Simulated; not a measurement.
# ThIrSi (BaPtSb type): from the first guess to the electronic structure, part 2 of 2

Aim: bring ThIrSi (BaPtSb type) to zero pressure, then compute its bands, density of states and charges. The start comes from a prototype table, not from a measured structure.

DFT PBEsol, scalar-relativistic, plane waves, PAW. Earlier steps stand in the parts before.

**5. Stepping to 20.352 Å³/atom, shape and atoms relaxed (PBEsol, 6×6×4 mesh)**

The input, input.yaml:

```yaml
crystal:
  lattice:
    - [4.1574747085, 0.0, 0.0]
    - [-2.0787373543, 3.6004787131, 0.0]
    - [0.0, 0.0, 4.0789310107]
  atoms:
    - { symbol: Th, position: [0.0, 0.0, 0.0] }
    - { symbol: Ir, position: [0.6666666667, 0.3333333333, 0.5] }
    - { symbol: Si, position: [0.3333333333, 0.6666666667, 0.5] }
basis:
  ecutwfc: 420
  ecutrho_ratio: 4
kpoints:
  mp_grid: { grid: [6, 6, 4] }
hamiltonian:
  xc: pbesol
scf:
  occupations: { method: gaussian, width: 0.05 }
output:
  forces: true
  stress: true
  eigenvalues: true
relax:
  f_tol: 0.04
  max_steps: 40
  cell: { stress_tol: 0.4, fix: [volume] }
```

Output (excerpt; [...] marks lines left out):

```text
Warning: RAYON_NUM_THREADS=4 ignored (pool sized by the plan → 4); use --threads N
[...]
Pseudopotentials: kind: paw
Pseudopotential: Th, paw, valence charge 12, recommended cutoff 420 eV (normal), Th.paw
Pseudopotential: Ir, paw, valence charge 17, recommended cutoff 420 eV (normal), Ir.paw
Pseudopotential: Si, paw, valence charge 4, recommended cutoff 420 eV (normal), Si.paw
Functional definition: PBEsol
[...]
Crystal: 3 atoms, lattice volume = 61.057 Å³
Basis set: ecut = 420 eV, 1183 PW (Γ), exchange–correlation on 60×60×60 points (8 copies of the dense FFT grid, shifted against one another)
Bands: 21, of which v1, the nominal top of the filled ones, is band 17 counted from 1 (16 counted from 0)
Symmetry: 12 space group operations
Space group: P-6m2 (ITA 187), of the structure as read, at distance tolerance 3.9e-5 Å
k-points: 21 of 144 (time reversal used)
[...]
  atom   2  Ir    -0.00000000    -0.00000000     0.00000000
  atom   3  Si    -0.00000000    -0.00000000    -0.00000000
[...]
--- Stress (GPa, compression-positive) ---
        0.141011       0.000000       0.000000
        0.000000       0.141011       0.000000
        0.000000       0.000000       0.407062
  P = ⅓ Tr σ = 0.2297 GPa (2.297 kbar)
--- Band table (eV; the first three rows and the last of 21) ---
[... band rows left out ...]
[...]
--- Relaxed structure (2 steps of the walk, 2 accepted, 1 SCFs on fresh bases) ---
  F+E_penalty+E_count = -25479.48906355 eV   max|allowed force component| = 1.789e-16 eV/Å   (the final SCF, on the basis selected at the relaxed cell)
  cell:  # Å, volume = 61.0571 Å³
    - [4.175255490559217, 2.89910958178965e-11, 0.0]
    - [-2.0876277453047156, 3.615877322100246, 0.0]
    - [0.0, 0.0, 4.044263837671055]
  atoms:
    - { symbol: Th, position: [1.8804738086260705e-33, 2.484449904065915e-33, 0.0] }
    - { symbol: Ir, position: [0.6666666666666667, 0.3333333333333333, 0.5000000000000001] }
    - { symbol: Si, position: [0.3333333333333333, 0.6666666666666666, 0.5000000000000001] }
```

It took 8.7 s on 4 threads of an x86-64 CPU, shared host; peak memory 0.44 GiB.

How the relaxation went:

```tsv
step	energy from step 1 (meV/atom)	largest force component (eV/Å)	pressure (GPa)	volume (Å³/atom)
1	0.0	0.000	0.58	20.352
2	-0.7	0.000	0.23	20.352
3	-0.7	0.000	0.23	20.352
```

Step 1 is the start. Step 3 repeats the geometry before it on a plane-wave basis chosen anew for the final cell, which leaves the energy as it was.

This gives: volume 20.352 Å³/atom, pressure 0.23 GPa, metallic.

**6. The same volume on a finer mesh, shape and atoms relaxed**

The input, input.yaml:

```yaml
crystal:
  lattice:
    - [4.1752554906, 0.0, 0.0]
    - [-2.0876277453, 3.6158773221, 0.0]
    - [0.0, 0.0, 4.0442638377]
  atoms:
    - { symbol: Th, position: [0.0, 0.0, 0.0] }
    - { symbol: Ir, position: [0.6666666667, 0.3333333333, 0.5] }
    - { symbol: Si, position: [0.3333333333, 0.6666666667, 0.5] }
basis:
  ecutwfc: 420
  ecutrho_ratio: 4
kpoints:
  mp_grid: { grid: [8, 8, 8] }
hamiltonian:
  xc: pbesol
scf:
  occupations: { method: gaussian, width: 0.05 }
output:
  forces: true
  stress: true
  eigenvalues: true
relax:
  f_tol: 0.01
  max_steps: 40
  cell: { stress_tol: 0.1, fix: [volume] }
```

Output (excerpt; [...] marks lines left out):

```text
Warning: RAYON_NUM_THREADS=4 ignored (pool sized by the plan → 4); use --threads N
[...]
[... 5 set-up lines as earlier in the session ...]
[...]
Crystal: 3 atoms, lattice volume = 61.057 Å³
Basis set: ecut = 420 eV, 1183 PW (Γ), exchange–correlation on 60×60×60 points (8 copies of the dense FFT grid, shifted against one another)
Bands: 21, of which v1, the nominal top of the filled ones, is band 17 counted from 1 (16 counted from 0)
[... 2 set-up lines as earlier in the session ...]
k-points: 50 of 512 (time reversal used)
[...]
--- Stress (GPa, compression-positive) ---
       -0.120673      -0.000000       0.000000
       -0.000000      -0.120673       0.000000
        0.000000       0.000000      -0.155523
  P = ⅓ Tr σ = -0.1323 GPa (-1.323 kbar)
--- Band table (eV; the first three rows and the last of 50) ---
[... band rows left out ...]
[...]
--- Relaxed structure (3 steps of the walk, 3 accepted, 1 SCFs on fresh bases) ---
  F+E_penalty+E_count = -25479.49886464 eV   max|allowed force component| = 2.714e-16 eV/Å   (the final SCF, on the basis selected at the relaxed cell)
  cell:  # Å, volume = 61.0571 Å³
    - [4.193296904034847, 1.599649155903621e-33, -2.722807073878504e-34]
    - [-2.0966484520174236, 3.631501644504814, -2.878659543767302e-19]
    - [-2.637383559111105e-34, -3.2197051107547307e-19, 4.009538286158989]
  atoms:
    - { symbol: Th, position: [-3.1787925427005595e-34, -3.077426096883657e-34, -4.49756472218727e-35] }
    - { symbol: Ir, position: [0.6666666666666666, 0.3333333333333333, 0.49999999999999994] }
    - { symbol: Si, position: [0.3333333333333333, 0.6666666666666666, 0.49999999999999994] }
```

Run time: 24 s. Hardware: 4 threads of an x86-64 CPU, shared host; peak memory 0.49 GiB.

Step by step:

```tsv
step	energy from step 1 (meV/atom)	largest force component (eV/Å)	pressure (GPa)	volume (Å³/atom)
1	0.0	0.000	0.18	20.352
2	-0.5	0.000	-0.03	20.352
3	-0.6	0.000	-0.13	20.352
4	-0.6	0.000	-0.13	20.352
```

Step 1 is the start. Step 4 repeats the geometry before it on a plane-wave basis chosen anew for the final cell, which leaves the energy as it was. The run keeps the 12 symmetry operations that it found, so it can't reach a distortion that breaks them.

Result: volume 20.352 Å³/atom, pressure -0.13 GPa, metallic.

**7. Next volume: 20.271 Å³/atom, shape and atoms relaxed**

input.yaml, as its differences from that of step 6:

```diff
@@ -2,5 +2,5 @@
   lattice:
-    - [4.1752554906, 0.0, 0.0]
-    - [-2.0876277453, 3.6158773221, 0.0]
-    - [0.0, 0.0, 4.0442638377]
+    - [4.1876983701, 0.0, 0.0]
+    - [-2.0938491851, 3.6266531719, 0.0]
+    - [0.0, 0.0, 4.0041850912]
   atoms:
```

Output (excerpt; [...] marks lines left out):

```text
Warning: RAYON_NUM_THREADS=4 ignored (pool sized by the plan → 4); use --threads N
[...]
[... 5 set-up lines as earlier in the session ...]
[...]
Crystal: 3 atoms, lattice volume = 60.813 Å³
Basis set: ecut = 420 eV, 1183 PW (Γ), exchange–correlation on 60×60×54 points (8 copies of the dense FFT grid, shifted against one another)
Bands: 21, of which v1, the nominal top of the filled ones, is band 17 counted from 1 (16 counted from 0)
[... 2 set-up lines as earlier in the session ...]
k-points: 50 of 512 (time reversal used)
[...]
  atom   2  Ir    -0.00000000    -0.00000000     0.00000000
  atom   3  Si    -0.00000000    -0.00000000     0.00000000
[...]
--- Stress (GPa, compression-positive) ---
        0.499220      -0.000000       0.000000
       -0.000000       0.499220       0.000000
        0.000000       0.000000       0.422039
  P = ⅓ Tr σ = 0.4735 GPa (4.735 kbar)
--- Band table (eV; the first three rows and the last of 50) ---
[... band rows left out ...]
[...]
--- Relaxed structure (2 steps of the walk, 2 accepted, 1 SCFs on fresh bases) ---
  F+E_penalty+E_count = -25479.49862927 eV   max|allowed force component| = 6.785e-17 eV/Å   (the final SCF, on the basis selected at the relaxed cell)
  cell:  # Å, volume = 60.8129 Å³
    - [4.189918106554136, 2.8883003529433203e-11, 0.0]
    - [-2.0949590533020808, 3.6285755200378342, 0.0]
    - [0.0, 0.0, 3.999943537561916]
  atoms:
    - { symbol: Th, position: [7.200323954715165e-34, -2.360217047577914e-34, 0.0] }
    - { symbol: Ir, position: [0.6666666666666666, 0.33333333333333337, 0.5] }
    - { symbol: Si, position: [0.33333333333333326, 0.6666666666666666, 0.5] }
```

Run time: 16 s. Hardware: 4 threads of an x86-64 CPU, shared host; peak memory 0.48 GiB.

Step by step:

```tsv
step	energy from step 1 (meV/atom)	largest force component (eV/Å)	pressure (GPa)	volume (Å³/atom)
1	0.0	0.000	0.51	20.271
2	0.0	0.000	0.47	20.271
3	0.0	0.000	0.47	20.271
```

Step 1 is the start. Step 3 repeats the geometry before it on a plane-wave basis chosen anew for the final cell, which leaves the energy as it was.

Read off: volume 20.271 Å³/atom, pressure 0.47 GPa, no gap.

**8. Next volume: 20.334 Å³/atom, shape and atoms relaxed**

input.yaml, as its differences from that of step 7:

```diff
@@ -2,5 +2,5 @@
   lattice:
-    - [4.1876983701, 0.0, 0.0]
-    - [-2.0938491851, 3.6266531719, 0.0]
-    - [0.0, 0.0, 4.0041850912]
+    - [4.1942870677, 0.0, 0.0]
+    - [-2.0971435339, 3.6323591514, 0.0]
+    - [0.0, 0.0, 4.0041144061]
   atoms:
```

Output (excerpt; [...] marks lines left out):

```text
Warning: RAYON_NUM_THREADS=4 ignored (pool sized by the plan → 4); use --threads N
[...]
[... 5 set-up lines as earlier in the session ...]
[...]
Crystal: 3 atoms, lattice volume = 61.003 Å³
Basis set: ecut = 420 eV, 1195 PW (Γ), exchange–correlation on 60×60×54 points (8 copies of the dense FFT grid, shifted against one another)
Bands: 21, of which v1, the nominal top of the filled ones, is band 17 counted from 1 (16 counted from 0)
[... 2 set-up lines as earlier in the session ...]
k-points: 50 of 512 (time reversal used)
[...]
  atom   2  Ir    -0.00000000     0.00000000     0.00000000
  atom   3  Si    -0.00000000     0.00000000     0.00000000
[...]
--- Stress (GPa, compression-positive) ---
       -0.043246      -0.000000       0.000000
       -0.000000      -0.043246       0.000000
        0.000000       0.000000      -0.004627
  P = ⅓ Tr σ = -0.0304 GPa (-0.304 kbar)
--- Band table (eV; the first three rows and the last of 50) ---
[... band rows left out ...]
[...]
--- Relaxed structure (1 steps of the walk, 1 accepted, 1 SCFs on fresh bases) ---
  F+E_penalty+E_count = -25479.49889258 eV   max|allowed force component| = 1.789e-16 eV/Å   (the final SCF, on the basis selected at the relaxed cell)
  cell:  # Å, volume = 61.0033 Å³
    - [4.194287067704191, 2.8867345849529396e-11, 0.0]
    - [-2.0971435338770954, 3.6323591513819373, 0.0]
    - [0.0, 0.0, 4.0041144061]
  atoms:
    - { symbol: Th, position: [0.0, 0.0, 0.0] }
    - { symbol: Ir, position: [0.6666666666666666, 0.3333333333333332, 0.49999999999999994] }
    - { symbol: Si, position: [0.33333333333333326, 0.6666666666666665, 0.49999999999999994] }
```

Run time: 9.2 s. Hardware: 4 threads of an x86-64 CPU, shared host; peak memory 0.49 GiB.

Relaxation path:

```tsv
step	energy from step 1 (meV/atom)	largest force component (eV/Å)	pressure (GPa)	volume (Å³/atom)
1	0.0	0.000	-0.03	20.334
2	0.0	0.000	-0.03	20.334
```

Step 1 is the start. Step 2 repeats the geometry before it on a plane-wave basis chosen anew for the final cell, which leaves the energy as it was. The run keeps the 12 symmetry operations that it found, so it can't reach a distortion that breaks them.

This gives: volume 20.334 Å³/atom, pressure -0.03 GPa, a metal on this mesh.

**9. The volume search in one table**

```tsv
step	level	mesh	relaxed	volume (Å³/atom)	pressure (GPa)
2	PBEsol	6×6×4	nothing	22.540	-11.08
3	PBEsol	6×6×4	shape, atoms	22.540	-12.29
4	PBEsol	6×6×4	shape, atoms	21.413	-6.82
5	PBEsol	6×6×4	shape, atoms	20.352	0.23
6	PBEsol	8×8×8	shape, atoms	20.352	-0.13
7	PBEsol	8×8×8	shape, atoms	20.271	0.47
8	PBEsol	8×8×8	shape, atoms	20.334	-0.03
```

How the cell compares, before and after:

| cell as typed | before | after | change |
| --- | --- | --- | --- |
| a (Å) | 4.170 | 4.194 | +0.6 % |
| b (Å) | 4.170 | 4.194 | +0.6 % |
| c (Å) | 4.491 | 4.004 | -10.8 % |
| volume (Å³/atom) | 22.540 | 20.334 | -9.8 % |
| shortest distance (Å) | 2.407 | 2.422 | +0.6 % |
| space group | P-6m2 | P-6m2 | same |

**10. Bands and density of states at the final cell**

input.yaml, as its differences from that of step 8:

```diff
@@ -14,2 +14,8 @@
   mp_grid: { grid: [8, 8, 8] }
+  band_path:
+    path:
+      - [[0.0, 0.0, 0.0], [0.5, 0.0, 0.0], [0.33333333, 0.33333333, 0.0], [0.0, 0.0, 0.0], [0.0, 0.0, 0.5], [0.5, 0.0, 0.5], [0.33333333, 0.33333333, 0.5], [0.0, 0.0, 0.5]]
+      - [[0.5, 0.0, 0.5], [0.5, 0.0, 0.0]]
+      - [[0.33333333, 0.33333333, 0.5], [0.33333333, 0.33333333, 0.0]]
+    npoints: 14
 hamiltonian:
@@ -18,2 +24,3 @@
   occupations: { method: gaussian, width: 0.05 }
+  n_extra_bands: 15
 output:
@@ -22,5 +29,5 @@
   eigenvalues: true
-relax:
-  f_tol: 0.01
-  max_steps: 40
-  cell: { stress_tol: 0.1, fix: [volume] }
+  populations: true
+  hubbard: { sites: [{ species: Th, l: f }] }
+  dos: { projected: true, de: 0.02, nscf_kmesh: { grid: [12, 12, 12] } }
+  bader: false
```

Output:

```text
Warning: RAYON_NUM_THREADS=4 ignored (pool sized by the plan → 4); use --threads N
Th: projections on atomic orbitals take those of the free atom [Xe 4f14 5d10] 5f0 6s2 6p6 6d2 7s2, of charge +0.00 (hamiltonian.pseudopotentials.projection_atoms); the dataset's partial waves leave at most 9.8e-5 of an orbital's norm unspanned inside its sphere
scf.n_extra_bands = 15 over 17 filled bands (N_el = 33.0): the run solves 32 bands
[... 8 set-up lines as earlier in the session ...]
Crystal: 3 atoms, lattice volume = 61.003 Å³
Basis set: ecut = 420 eV, 1195 PW (Γ), exchange–correlation on 60×60×54 points (8 copies of the dense FFT grid, shifted against one another)
Bands: 32, of which v1, the nominal top of the filled ones, is band 17 counted from 1 (16 counted from 0)
[... 2 set-up lines as earlier in the session ...]
k-points: 50 of 512 (time reversal used)
[... 13 set-up lines as earlier in the session ...]
SCF iter   1: F=—  HF=-25479.501322 eV  |F-HF|=—  |Δ(HF+E_count)|=         —  Δρ=5.51e-3  dr2=1.75e-2  ethr=1.77e-3  ⟨swp⟩=5.1  Hψ=6486  notcnv=0  defer=92
preconditioner: auto → Kerker (q_TF=auto, 2.463 Å⁻¹)  [metal: Δε(μ)=0.019 eV  Ē_g=11.368 eV  σ=0.050 eV  W_gap=0.21  n_scr=20 (ndim 8)  ℏωp=22.8 eV  f_vac=0.000  D(μ)=4.69/eV (n_scr^D=58)]
SCF iter   2: F=—  HF=-25479.500263 eV  |F-HF|=—  |Δ(HF+E_count)|=   1.06e-3  Δρ=3.25e-3  dr2=6.67e-3  ethr=5.30e-5  ⟨swp⟩=2.0  Hψ=2279  notcnv=0  defer=273
SCF iter   3: F=—  HF=-25479.498920 eV  |F-HF|=—  |Δ(HF+E_count)|=   1.34e-3  Δρ=3.43e-4  dr2=1.30e-4  ethr=2.02e-5  ⟨swp⟩=2.0  Hψ=2081  notcnv=0  defer=273
SCF iter   4: F=—  HF=-25479.498889 eV  |F-HF|=—  |Δ(HF+E_count)|=   3.08e-5  Δρ=9.90e-5  dr2=4.60e-6  ethr=3.94e-7  ⟨swp⟩=2.4  Hψ=1754  notcnv=0  defer=273
SCF iter   5: F=—  HF=-25479.498893 eV  |F-HF|=—  |Δ(HF+E_count)|=   3.58e-6  Δρ=1.94e-5  dr2=3.02e-7  ethr=1.39e-8  ⟨swp⟩=1.8  Hψ=1508  notcnv=0  defer=273
SCF iter   6: F=-25479.498893 eV  HF=-25479.498893 eV  |F-HF|=6.85e-9  |Δ(HF+E_count)|=   5.14e-8  Δρ=3.61e-6  dr2=1.26e-8  ethr=3.03e-10  ⟨swp⟩=9.5  Hψ=6990  notcnv=0
SCF 1 converged in 6 iterations: F = -25479.498893 eV  dr2 = 1.26e-8
NSCF: frozen V_eff on 129 k-points
NSCF: frozen V_eff on 133 k-points
SCF converged after 6 iterations
Free energy (F): -25479.498893 eV
Harris-Foulkes:  -25479.498893 eV  (|F-HF|=6.85e-9)
Internal energy: -25479.492789 eV  (E = F + TS)
E sigma→0 (E₀):  -25479.495841 eV
Entropy (-TS):   -0.006104 eV (-2.035 meV/atom)
Fermi energy:    16.133124 eV
--- Per-component energies (eV) ---
  E_band       = -180.328149
  E_kinetic    = 893.564125
  E_local      = -2224.333828  (includes V_loc(G=0)·N_el)
  E_nonlocal   = 262.853447
  E_hartree    = 850.192143
  E_xc         = -709.491605
  E_vxc        = -527.308290  (∫ρ·V_xc dr)
  E_paw        = -21462.061037  (= ΣΔE_a)
  E_vpaw       = -285.488361  (= ΣTr[D̂ρ^β])
  E_aug_tail   = 0.000060  (compensation charges beyond the density's cutoff)
  E_ewald      = -3090.650269
  E_core_change = 0.434174  (= ΣΔE_core)
  E_smearing   = -0.006104  (= −TS)
  E_closure    = -0.000000  (closes the sum)
  Σ components = -25479.498893   (vs F -25479.498893, Δ=0.00e0)
--- Forces (eV/Å), atoms counted from 1 ---
  atom   1  Th     0.00000000     0.00000000     0.00000000
  atom   2  Ir    -0.00000000     0.00000000     0.00000000
  atom   3  Si    -0.00000000     0.00000000     0.00000000
  max |Σ_I F_I| component: 1.85e-16 eV/Å
--- Stress (GPa, compression-positive) ---
       -0.043283      -0.000000       0.000000
       -0.000000      -0.043283       0.000000
        0.000000       0.000000      -0.004595
  P = ⅓ Tr σ = -0.0304 GPa (-0.304 kbar)
--- Band table (eV; the first three rows and the last of 50) ---
  k-point 0: bands = ["-75.5067", "-32.4515", "-32.4515", "-32.3222", "-22.9462", "-0.7789", "-0.7789", "-0.7624", "6.1934", "11.7462", "11.7462", "11.9656", "13.5252", "13.5252", "15.6886", "16.1561", "16.3010", "16.3010", "18.6928", "18.6928", "18.9817", "19.0178", "19.0178", "19.3145", "20.1922", "20.5932", "20.5932", "20.9966", "23.3515", "23.3515", "23.5488", "24.2983"]
  k-point 1: bands = ["-75.5067", "-32.4514", "-32.4514", "-32.3229", "-22.9424", "-0.8950", "-0.7694", "-0.7694", "6.4528", "11.6600", "11.6600", "12.0548", "13.5017", "13.5017", "15.4959", "16.1236", "16.3292", "16.3292", "18.7214", "18.7214", "18.9162", "19.0335", "19.0335", "19.3167", "20.0464", "20.5791", "20.5791", "21.3688", "23.1638", "23.1638", "23.9705", "24.6306"]
  k-point 2: bands = ["-75.5067", "-32.4513", "-32.4513", "-32.3246", "-22.9333", "-1.1889", "-0.7461", "-0.7461", "7.1045", "11.4889", "11.4889", "12.1556", "13.3520", "13.3520", "14.7511", "16.5474", "16.5474", "16.7448", "18.6478", "18.7809", "18.7809", "19.0773", "19.0773", "19.3220", "19.9674", "20.4559", "20.4559", "21.6363", "22.5963", "22.5963", "24.5405", "25.7866"]
  k-point 49: bands = ["-75.5066", "-32.4545", "-32.4532", "-32.3256", "-22.9019", "-1.2694", "-1.1611", "-1.0028", "8.0913", "10.7030", "12.6220", "13.3391", "13.3831", "14.2280", "14.5386", "15.3263", "15.4800", "16.3648", "18.3557", "18.5467", "18.6155", "19.0639", "19.1450", "19.2046", "19.2288", "21.5689", "22.2679", "22.3015", "23.2097", "23.2471", "24.5694", "25.3089"]
--- Löwdin populations: 3 sites ---
  site symbol       q [e]
     0     Th     11.9219
     1     Ir     16.6957
     2     Si      4.1817
  spilling = 0.006080 (of n_electrons = 33.000000)
--- Occupation matrices: 1 shell (Löwdin-built; ε = 2.00e-2, provisional) ---
  Th0 f_5F: site group D3h (-6m2)
  Th0 f_5F -      Tr n = 0.3232  λ = 0.031 0.037 0.044 0.052 0.052 0.054 0.054  [7× z3 0.14 E''(0.29)]
  Tr n, λ and their labels are of the run-group-symmetrised matrices; stabiliser: 24 of 24 elements of G0×{1,Θ} (closed), max defect 2.4e-16 at τ = 4.2e-3
```

Wall time 17 s (4 threads of an x86-64 CPU, shared host); peak memory 0.51 GiB.

Result: volume 20.334 Å³/atom, pressure -0.03 GPa, metallic.

Band energies at the corners of the path (eV from the Fermi level), the three nearest on each side:

```tsv
point	filled	empty
Γ	-2.61 -2.61 -0.45	0.02 0.17 0.17
M	-2.92 -2.75 -0.17	0.51 0.92 1.95
K	-2.76 -2.04 -1.03	0.86 1.15 1.45
A	-3.11 -3.11 -1.55	1.02 1.02 1.22
L	-2.02 -1.36 -0.55	0.42 2.42 2.46
H	-1.58 -0.71 -0.69	0.25 2.14 2.40
```

Bands that cross the Fermi level on the path (counted from 0), with the number of crossings: 15: 8, 16: 6, 17: 4.

Counts of states by energy window, in eV from the Fermi level:

```tsv
from	to	total	Th 5f	Ir 5d	Th 6d	Si 3p
-7	-6	0.00	0.00	0.00	0.00	0.00
-6	-5	0.85	0.01	0.17	0.16	0.28
-5	-4	2.00	0.04	0.81	0.27	0.59
-4	-3	3.53	0.07	1.99	0.53	0.64
-3	-2	4.20	0.14	3.03	0.50	0.22
-2	-1	1.73	0.10	0.87	0.30	0.23
-1	0	2.52	0.25	0.82	0.58	0.63
0	1	2.68	0.43	0.41	1.14	0.41
1	2	0.67	0.27	0.06	0.23	0.04
2	3	9.21	7.52	0.49	0.82	0.11
3	4	4.69	3.78	0.21	0.50	0.10
4	5	3.27	0.72	0.24	1.64	0.30
5	6	2.31	0.24	0.15	1.03	0.27
```

Below -7 eV the file holds 2.0 more states, down to its end at -10 eV.

The projection uses the shells of the potentials' files: it has no valence p orbitals on Th, Ir, so such weight is missing from the shares.

How the shells are filled (orbitals counted by the eigenvalues of the occupation matrices):

```tsv
shell	channel	electrons	over 0.8	0.2 to 0.8	under 0.2
Th 5f (atom 1)	each spin	0.32	0	0	7
```

**11. Summary of results**

What follows sums up all 2 parts. Changes of volume or cell count from the first structure of part 1.

| quantity | value |
| --- | --- |
| space group | P-6m2 (No. 187) |
| conventional cell | a = 4.194 Å, b = 4.194 Å, c = 4.004 Å, α = 90.00°, β = 90.00°, γ = 120.00° |
| volume | 20.334 Å³/atom |
| pressure | -0.03 GPa |
| gap | none (metal) |
| states at the Fermi level | 3.2 per eV per cell |

Over the 7 runs shown the cell moved from 22.54 to 20.33 Å³/atom, a change of -9.8 %, where the pressure is zero within 0.03 GPa. Bands cross the Fermi level, so it is a metal at this level; the largest share of the states at the Fermi level is Th 6d (34 % of the projected weight, then Si 3p with 26 %). Spin–orbit coupling is left out, though the cell holds Th; in elements this heavy it can shift levels and gaps by tenths of an eV.
